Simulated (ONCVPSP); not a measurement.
**Ta: generating and testing an ONCV potential**

Aim: build the potential from the settings below, then test how well it stands in for the atom: other configurations, scattering, ghost states and the plane-wave cutoff that it needs.

Method: ONCVPSP 4.0.1, PBE, fully relativistic.

1 further run of the same task is left out (set aside as unsound or not needed).

**1. The atom and the settings**

The settings as typed:

```
element                 : tantalum (Ta, Z = 73)
type                    : optimised norm-conserving Vanderbilt (ONCV)
frozen core             : [Kr] 4d10 4f14
valence charge          : 13
reference configuration : 5s2 5p6 5d3 6s1 6p1
partial waves           : 5s+6s: rc 2.05 bohr, ncon 4, nbas 9, qcut 5 1/bohr, 3 projectors, debl 0.45 Ha; 5p+6p: rc 2.40 bohr, ncon 4, nbas 7, qcut 6.3 1/bohr, 3 projectors, debl 0.4 Ha; 5d: rc 1.90 bohr, ncon 4, nbas 7, qcut 5.9 1/bohr, 2 projectors, debl 1 Ha
local potential         : polynomial inside 1.35 bohr (lpopt 3, dvloc0 0 Ha)
core correction         : polynomial model core, fcfact 0.35
```

The nodes and maxima of the atom's own shells, from an earlier all-electron run, set the scale for the radii.

All-electron outer shells of the reference configuration (PBE, scalar-relativistic, ld1.x):

```tsv
shell	level (eV)	outermost node (bohr)	outermost maximum (bohr)
4d	-223.72	0.22	0.46
5s	-74.53	0.54	0.98
5p	-40.93	0.58	1.13
4f	-26.23	–	0.44
6s	-6.41	1.32	2.74
5d	-4.89	0.65	1.56
6p	-2.10	1.59	3.75
```

**2. Generation**

Contents of Ta.dat:

```
# ATOM AND REFERENCE CONFIGURATION
# atsym  z   nc   nv     iexc    psfile
  Ta 73.00   10    5        4      upf
#
#   n    l    f
    1    0    2.00
    2    0    2.00
    2    1    6.00
    3    0    2.00
    3    1    6.00
    3    2   10.00
    4    0    2.00
    4    1    6.00
    4    2   10.00
    4    3   14.00
    5    0    2.00
    5    1    6.00
    5    2    3.00
    6    0    1.00
    6    1    1.00
#
# PSEUDOPOTENTIAL AND OPTIMIZATION
# lmax
    2
#
#   l,   rc,      ep,       ncon, nbas, qcut
    0    2.05    0.00    4    9    5.00
    1    2.40    0.00    4    7    6.30
    2    1.90    0.00    4    7    5.90
#
# LOCAL POTENTIAL
# lloc, lpopt,  rc(5),   dvloc0
    4    3    1.35    0.00
#
# VANDERBILT-KLEINMAN-BYLANDER PROJECTORs
# l, nproj, debl
    0    3    0.45
    1    3    0.40
    2    2    1.00
#
# MODEL CORE CHARGE
# icmod, fcfact, rcfact
    1    0.35    0.00
#
# LOG DERIVATIVE ANALYSIS
# epsh1, epsh2, depsh
   -4.00    5.00    0.02
#
# OUTPUT GRID
# rlmax, drl
    6.00    0.01
#
# TEST CONFIGURATIONS
# ncnf
    4
# nvcnf
#   n    l    f
    5
    5    0    2.00
    5    1    6.00
    5    2    3.00
    6    0    2.00
    6    1    0.00
#
    5
    5    0    2.00
    5    1    6.00
    5    2    3.00
    6    0    1.00
    6    1    0.00
#
    5
    5    0    2.00
    5    1    6.00
    5    2    3.00
    6    0    0.00
    6    1    0.00
#
    5
    5    0    2.00
    5    1    6.00
    5    2    3.00
    6    0    0.00
    6    1    2.00
#
```

Launch:

```console
$ oncvpspr.x < Ta.dat > Ta.out
```

Output in Ta.out (without the consistency checks and plot data):

```text
ONCVPSP  (Optimized Norm-Conservinng Vanderbilt PSeudopotential)
relativistic version 4.0.1

#   n    l    f        energy (Ha)
    1    0    2.00    -2.4725319D+03
    2    0    2.00    -4.2456137D+02
    2    1    6.00    -3.5902250D+02    -4.0570592D+02
    3    0    2.00    -9.7295934D+01
    3    1    6.00    -7.8876604D+01    -8.8926911D+01
    3    2   10.00    -6.2578754D+01    -6.4767491D+01
    4    0    2.00    -1.9880371D+01
    4    1    6.00    -1.4117884D+01    -1.6431778D+01
    4    2   10.00    -8.0320815D+00    -8.4570926D+00
    4    3   14.00    -9.2813658D-01    -1.0009670D+00
    5    0    2.00    -2.7319310D+00
    5    1    6.00    -1.4127272D+00    -1.7343451D+00
    5    2    3.00    -1.7040257D-01    -1.9293032D-01
    6    0    1.00    -2.3510252D-01
    6    1    1.00    -7.2087465D-02    -9.0392849D-02

Reference configufation results
  iterations    35
  all-electron total energy (Ha)   -1.56257433D+04

Begin loop to  construct optimized pseudo wave functions
and semi-local pseudopoentials for all angular momenta

   Wellstate for l =  0  n =  7 kap= -1
     eigenvalue =   0.2149
     asymptotic potential =   0.7149
     half-point radius =  7.6074

Calculating optimized projector #   1

 for l=   0

    Fraction of norm inside rc  0.983673
    Optimizing pswf for qcut=   5.00 a_B^-1,  ecut=  12.51 Ha
    Residual kinetic energy error=  2.12D-05 Ha

    Energy error per electron        Cutoff
         Ha          eV             Ha
         0.01000     0.27211        4.56
         0.00100     0.02721        5.93
         0.00010     0.00272        9.73
         0.00001     0.00027       26.37

Calculating optimized projector #   2

 for l=   0

    Fraction of norm inside rc  0.121290
    Optimizing pswf for qcut=   5.00 a_B^-1,  ecut=  12.51 Ha
    Residual kinetic energy error=  9.31D-05 Ha

    Energy error per electron        Cutoff
         Ha          eV             Ha
         0.01000     0.27211        3.80
         0.00100     0.02721        6.49
         0.00010     0.00272       12.38
         0.00001     0.00027       53.21

Calculating optimized projector #   3

 for l=   0

    Fraction of norm inside rc  0.075947
    Optimizing pswf for qcut=   5.00 a_B^-1,  ecut=  12.51 Ha
    Residual kinetic energy error=  7.93D-05 Ha

    Energy error per electron        Cutoff
         Ha          eV             Ha
         0.01000     0.27211        3.67
         0.00100     0.02721        6.01
         0.00010     0.00272       12.13
         0.00001     0.00027       28.72

   Wellstate for l =  1  n =  7 kap= -2
     eigenvalue =   0.3279
     asymptotic potential =   0.8279
     half-point radius =  8.0286

Calculating optimized projector #   1

 for l=   1

    Fraction of norm inside rc  0.973492
    Optimizing pswf for qcut=   6.30 a_B^-1,  ecut=  19.87 Ha
    Residual kinetic energy error=  1.72D-08 Ha

    Energy error per electron        Cutoff
         Ha          eV             Ha
         0.01000     0.27211        8.42
         0.00100     0.02721       11.05
         0.00010     0.00272       13.39
         0.00001     0.00027       15.37

Calculating optimized projector #   2

 for l=   1

    Fraction of norm inside rc  0.054016
    Optimizing pswf for qcut=   6.30 a_B^-1,  ecut=  19.87 Ha
    Residual kinetic energy error=  2.12D-08 Ha

    Energy error per electron        Cutoff
         Ha          eV             Ha
         0.01000     0.27211        5.34
         0.00100     0.02721        8.14
         0.00010     0.00272       10.44
         0.00001     0.00027       12.36

Calculating optimized projector #   3

 for l=   1

    Fraction of norm inside rc  0.087225
    Optimizing pswf for qcut=   6.30 a_B^-1,  ecut=  19.87 Ha
    Residual kinetic energy error=  7.05D-08 Ha

    Energy error per electron        Cutoff
         Ha          eV             Ha
         0.01000     0.27211        6.07
         0.00100     0.02721        8.62
         0.00010     0.00272       10.72
         0.00001     0.00027       12.50

   Wellstate for l =  1  n =  7 kap=  1
     eigenvalue =   0.3096

Calculating optimized projector #   1

 for l=   1

    Fraction of norm inside rc  0.986560
    Optimizing pswf for qcut=   6.30 a_B^-1,  ecut=  19.87 Ha
    Residual kinetic energy error=  5.19D-08 Ha

    Energy error per electron        Cutoff
         Ha          eV             Ha
         0.01000     0.27211        9.61
         0.00100     0.02721       12.38
         0.00010     0.00272       14.65
         0.00001     0.00027       16.40

Calculating optimized projector #   2

 for l=   1

    Fraction of norm inside rc  0.083925
    Optimizing pswf for qcut=   6.30 a_B^-1,  ecut=  19.87 Ha
    Residual kinetic energy error=  6.91D-09 Ha

    Energy error per electron        Cutoff
         Ha          eV             Ha
         0.01000     0.27211        6.55
         0.00100     0.02721        9.70
         0.00010     0.00272       12.36
         0.00001     0.00027       14.52

Calculating optimized projector #   3

 for l=   1

    Fraction of norm inside rc  0.105316
    Optimizing pswf for qcut=   6.30 a_B^-1,  ecut=  19.87 Ha
    Residual kinetic energy error=  1.93D-08 Ha

    Energy error per electron        Cutoff
         Ha          eV             Ha
         0.01000     0.27211        7.04
         0.00100     0.02721       10.14
[... 252 lines left out ...]
   2   0  -1  2.0000 -424.56136504
   2   1  -2  4.0000 -359.02250232
   2   1   1  2.0000 -405.70591969
   3   0  -1  2.0000  -97.29593397
   3   1  -2  4.0000  -78.87660363
   3   1   1  2.0000  -88.92691082
   3   2  -3  6.0000  -62.57875430
   3   2   2  4.0000  -64.76749077
   4   0  -1  2.0000  -19.88037064
   4   1  -2  4.0000  -14.11788429
   4   1   1  2.0000  -16.43177753
   4   2  -3  6.0000   -8.03208154
   4   2   2  4.0000   -8.45709260
   4   3  -4  8.0000   -0.92813658
   4   3   3  6.0000   -1.00096705
   5   0  -1  2.0000   -2.73193103   -2.73192910    1.93E-06
   5   1  -2  4.0000   -1.41272724   -1.41272637    8.61E-07
   5   1   1  2.0000   -1.73434514   -1.73434322    1.92E-06
   5   2  -3  1.8000   -0.17040257   -0.17040413   -1.56E-06
   5   2   2  1.2000   -0.19293032   -0.19292336    6.96E-06
   6   0  -1  1.0000   -0.23510252   -0.23510118    1.34E-06
   6   1  -2  0.6667   -0.07208747   -0.07208689    5.78E-07
   6   1   1  0.3333   -0.09039285   -0.09039065    2.20E-06

    Total energies and differences
      AE_ref= -1.56257433E+04  AE_tst= -1.56257433E+04  dif=  0.00E+00
      PS_ref= -5.93143857E+01  PS_tst= -5.93143857E+01  dif=  1.42E-13
      PSP excitation error= -1.42E-13

Test configuration 1

   n   l kap    f        eae           eps        diff
   1   0  -1  2.0000-2472.47578753
   2   0  -1  2.0000 -424.50630433
   2   1  -2  4.0000 -358.96746263
   2   1   1  2.0000 -405.65082697
   3   0  -1  2.0000  -97.24075466
   3   1  -2  4.0000  -78.82142750
   3   1   1  2.0000  -88.87173673
   3   2  -3  6.0000  -62.52363264
   3   2   2  4.0000  -64.71237436
   4   0  -1  2.0000  -19.82509818
   4   1  -2  4.0000  -14.06264289
   4   1   1  2.0000  -16.37651928
   4   2  -3  6.0000   -7.97691030
   4   2   2  4.0000   -8.40191096
   4   3  -4  8.0000   -0.87301315
   4   3   3  6.0000   -0.94583964
   5   0  -1  2.0000   -2.67662256   -2.67490957    1.71E-03
   5   1  -2  4.0000   -1.35746156   -1.35718870    2.73E-04
   5   1   1  2.0000   -1.67898225   -1.67844887    5.33E-04
   5   2  -3  1.8000   -0.12375282   -0.12386512   -1.12E-04
   5   2   2  1.2000   -0.14521958   -0.14531877   -9.92E-05
   6   0  -1  2.0000   -0.20013872   -0.20001450    1.24E-04
   6   1  -2  0.0000   -0.04702816   -0.04702816    0.00E+00
   6   1   1  0.0000   -0.06301944   -0.06301944    0.00E+00

    Total energies and differences
      AE_ref= -1.56257433E+04  AE_tst= -1.56258956E+04  dif= -1.52E-01
      PS_ref= -5.93143857E+01  PS_tst= -5.94666799E+01  dif= -1.52E-01
      PSP excitation error= -6.60E-05

Test configuration 2

   n   l kap    f        eae           eps        diff
   1   0  -1  2.0000-2472.74249444
   2   0  -1  2.0000 -424.77094857
   2   1  -2  4.0000 -359.23213905
   2   1   1  2.0000 -405.91564090
   3   0  -1  2.0000  -97.50543379
   3   1  -2  4.0000  -79.08610922
   3   1   1  2.0000  -89.13642302
   3   2  -3  6.0000  -62.78820568
   3   2   2  4.0000  -64.97694204
   4   0  -1  2.0000  -20.08982065
   4   1  -2  4.0000  -14.32731156
   4   1   1  2.0000  -16.64122298
   4   2  -3  6.0000   -8.24145360
   4   2   2  4.0000   -8.66647511
   4   3  -4  8.0000   -1.13745071
   4   3   3  6.0000   -1.21028104
   5   0  -1  2.0000   -2.94109666   -2.94150155   -4.05E-04
   5   1  -2  4.0000   -1.62272747   -1.62279630   -6.88E-05
   5   1   1  2.0000   -1.94395535   -1.94408508   -1.30E-04
   5   2  -3  1.8000   -0.37607672   -0.37603634    4.04E-05
   5   2   2  1.2000   -0.39956163   -0.39951381    4.78E-05
   6   0  -1  1.0000   -0.42699195   -0.42702784   -3.59E-05
   6   1  -2  0.0000   -0.23591729   -0.23591729    0.00E+00
   6   1   1  0.0000   -0.26203096   -0.26203096    0.00E+00

    Total energies and differences
      AE_ref= -1.56257433E+04  AE_tst= -1.56255843E+04  dif=  1.59E-01
      PS_ref= -5.93143857E+01  PS_tst= -5.91554003E+01  dif=  1.59E-01
      PSP excitation error= -4.49E-06

Test configuration 3

   n   l kap    f        eae           eps        diff
   1   0  -1  2.0000-2473.05302545
   2   0  -1  2.0000 -425.07869424
   2   1  -2  4.0000 -359.53993809
   2   1   1  2.0000 -406.22363903
   3   0  -1  2.0000  -97.81279430
   3   1  -2  4.0000  -79.39346974
   3   1   1  2.0000  -89.44381489
   3   2  -3  6.0000  -63.09548357
   3   2   2  4.0000  -65.28422450
   4   0  -1  2.0000  -20.39724783
   4   1  -2  4.0000  -14.63470726
   4   1   1  2.0000  -16.94863456
   4   2  -3  6.0000   -8.54871382
   4   2   2  4.0000   -8.97375381
   4   3  -4  8.0000   -1.44441393
   4   3   3  6.0000   -1.51726637
   5   0  -1  2.0000   -3.24759071   -3.25171250   -4.12E-03
   5   1  -2  4.0000   -1.92845067   -1.92958333   -1.13E-03
   5   1   1  2.0000   -2.25020058   -2.25186351   -1.66E-03
   5   2  -3  1.8000   -0.66244581   -0.66244212    3.69E-06
   5   2   2  1.2000   -0.68817627   -0.68819414   -1.79E-05
   6   0  -1  0.0000   -0.67714867   -0.67714867    0.00E+00
   6   1  -2  0.0000   -0.45090751   -0.45090751    0.00E+00
   6   1   1  0.0000   -0.48664989   -0.48664989    0.00E+00

    Total energies and differences
      AE_ref= -1.56257433E+04  AE_tst= -1.56250340E+04  dif=  7.09E-01
      PS_ref= -5.93143857E+01  PS_tst= -5.86048993E+01  dif=  7.09E-01
      PSP excitation error= -2.38E-04

Test configuration 4

   n   l kap    f        eae           eps        diff
   1   0  -1  2.0000-2472.58359900
   2   0  -1  2.0000 -424.61204099
   2   1  -2  4.0000 -359.07314867
   2   1   1  2.0000 -405.75661438
   3   0  -1  2.0000  -97.34671409
   3   1  -2  4.0000  -78.92737924
   3   1   1  2.0000  -88.97768531
   3   2  -3  6.0000  -62.62948257
   3   2   2  4.0000  -64.81821426
   4   0  -1  2.0000  -19.93126966
   4   1  -2  4.0000  -14.16875786
   4   1   1  2.0000  -16.48266275
   4   2  -3  6.0000   -8.08289000
   4   2   2  4.0000   -8.50790966
   4   3  -4  8.0000   -0.97888516
   4   3   3  6.0000   -1.05172165
   5   0  -1  2.0000   -2.78284435   -2.78479226   -1.95E-03
   5   1  -2  4.0000   -1.46328472   -1.46367136   -3.87E-04
   5   1   1  2.0000   -1.78515723   -1.78582240   -6.65E-04
   5   2  -3  1.8000   -0.21194749   -0.21187709    7.04E-05
   5   2   2  1.2000   -0.23547381   -0.23540416    6.96E-05
   6   0  -1  0.0000   -0.26453140   -0.26453140    0.00E+00
   6   1  -2  1.3333   -0.09314542   -0.09315776   -1.23E-05
   6   1   1  0.6667   -0.11353153   -0.11356004   -2.85E-05

    Total energies and differences
      AE_ref= -1.56257433E+04  AE_tst= -1.56255824E+04  dif=  1.61E-01
      PS_ref= -5.93143857E+01  PS_tst= -5.91534465E+01  dif=  1.61E-01
      PSP excitation error= -7.77E-05
```

Wall time 10 s (1 thread, shared host).

Densities times 4π (e/bohr³); a dash where the program caps the true core:

| r (bohr) | pseudo valence | true core | model core |
| --- | --- | --- | --- |
| 0.120 | 6.725 | – | 43.85 |
| 0.360 | 8.53 | – | 40.73 |
| 0.600 | 9.995 | – | 29.73 |
| 0.840 | 9.414 | 23.49 | 14.91 |
| 1.080 | 7.067 | 4.865 | 4.76 |
| 1.320 | 4.384 | 1.274 | 1.274 |
| 1.560 | 2.397 | 0.3879 | 0.3879 |
| 1.800 | 1.261 | 0.1292 | 0.1292 |
| 2.040 | 0.6937 | 0.04576 | 0.04576 |
| 2.280 | 0.4169 | 0.01697 | 0.01697 |
| 2.520 | 0.273 | 0.006526 | 0.006526 |
| 2.760 | 0.1904 | 0.002588 | 0.002588 |
| 3.000 | 0.1381 | 0.001053 | 0.001053 |

**3. The configuration tests of the same run**

Excitation and ionisation energies from 5s2 5p6 5d3 6s1 6p1, with the error of the potential.

```csv
valence configuration,charge,ΔE all-electron (eV),error AE − PS (meV)
5s2 5p6 5d3 6s2 6p0,0,-4.146,-1.8
5s2 5p6 5d3 6s1 6p0,+1,4.326,-0.1
5s2 5p6 5d3 6s0 6p0,+2,19.300,-6.5
5s2 5p6 5d3 6s0 6p2,0,4.377,-2.1
```

**4. Does it scatter like the atom?**

Taken from the files of the generation run. The phase is arctan(r·R′/R) of the radial function R, unwrapped, with energies in Ha. A pole is an energy at which the radial function vanishes at the test radius. The pseudo phase is shifted by a multiple of π to meet the all-electron one at the reference energy. Levels narrower than the energy grid can be missing from the poles. The last column is the largest difference on the grid between −0.5 and +0.5 Ha.

| channel | radius (bohr) | reference (Ha) | poles AE | poles PS | window around the reference with phases within 0.05 rad (Ha) | largest difference near zero (rad) |
| --- | --- | --- | --- | --- | --- | --- |
| s | 2.08 | -0.24 | -2.61, 3.29 | -2.61, 3.29 | the whole range | 0.000 |
| p3/2 | 2.44 | -0.07 | -1.30, 2.72 | -1.30, 2.72 | the whole range | 0.000 |
| p1/2 | 2.44 | -0.09 | -1.67, 2.35 | -1.67, 2.34 | below 4.6 | 0.000 |
| d5/2 | 1.93 | -0.17 | 1.12 | 1.12 | the whole range | 0.000 |
| d3/2 | 1.93 | -0.19 | 1.02 | 1.02 | the whole range | 0.000 |

Phases (rad) along the scan:

```csv
E (Ha),s AE,s PS,p3/2 AE,p3/2 PS
-3.98,1.293,1.293,1.383,1.383
-3.50,1.218,1.218,1.364,1.364
-3.02,0.769,0.769,1.337,1.337
-2.54,-1.626,-1.626,1.294,1.294
-2.06,-1.795,-1.795,1.198,1.198
-1.58,-1.895,-1.895,0.110,0.110
-1.10,-2.023,-2.023,-1.725,-1.725
-0.62,-2.260,-2.260,-1.914,-1.914
-0.14,-2.840,-2.840,-2.196,-2.196
0.34,-3.770,-3.770,-3.095,-3.095
0.82,-4.250,-4.250,-4.146,-4.146
1.30,-4.450,-4.450,-4.460,-4.460
1.78,-4.554,-4.554,-4.587,-4.587
2.26,-4.620,-4.620,-4.661,-4.661
2.74,-4.668,-4.668,-4.715,-4.715
3.22,-4.707,-4.707,-4.763,-4.764
3.70,-4.742,-4.742,-4.818,-4.819
4.18,-4.777,-4.777,-4.899,-4.901
4.66,-4.817,-4.817,-5.072,-5.081
```

**5. Convergence and ghost test**

From the same output: the cutoffs (Ha) at which the residual kinetic energy of the hardest occupied pseudo-wave falls to 1 and 0.1 mHa per electron are 13 Ha and 16 Ha.

The program's own ghost test: no bound ghost flagged; GHOST(+) flagged for s at 260.9 eV, s at 2422.2 eV.

Cutoff (Ha) at which the first wave of each channel reaches a given error (Ha per electron):

```csv
error,s,p,d
1.0e-02,4.6,8.4,9.6
3.2e-03,5.2,9.8,11.3
1.0e-03,5.9,11.1,12.9
3.2e-04,7.2,12.3,14.3
1.0e-04,9.7,13.4,15.7
3.2e-05,11.8,14.5,16.9
1.0e-05,26.4,15.4,19.4
```

**6. What came out**

```
                                                quantity                                                  value
  cutoffs for 1 and 0.1 mHa per electron, occupied waves                                        13 Ha and 16 Ha
                                            bound ghosts                                             none found
                                          GHOST(+) flags  s at 261 eV (1 near or above the test basis's cutoff)
                            largest test error (AE − PS)                      -6.5 meV, for 5s2 5p6 5d3 6s0 6p0
largest phase difference near zero energy, channels read                                              0.000 rad
 rms error of d²Exc/dn², without and with the model core                                      8.02 and 1.71 mHa
```

In words: The worst unpolarised test, 5s2 5p6 5d3 6s0 6p0, is off by 6.5 meV on 19.3 eV; by total energies transferability rates as good. By its cutoff, 13 Ha for the looser tolerance, it is soft on the atom at that tolerance. No bound ghost shows below the valence levels. Near zero energy the phases of the channels with partial waves agree within 0.001 rad. The program also flags highly localised states, GHOST(+) (s). All of this concerns the isolated atom, not yet a solid.
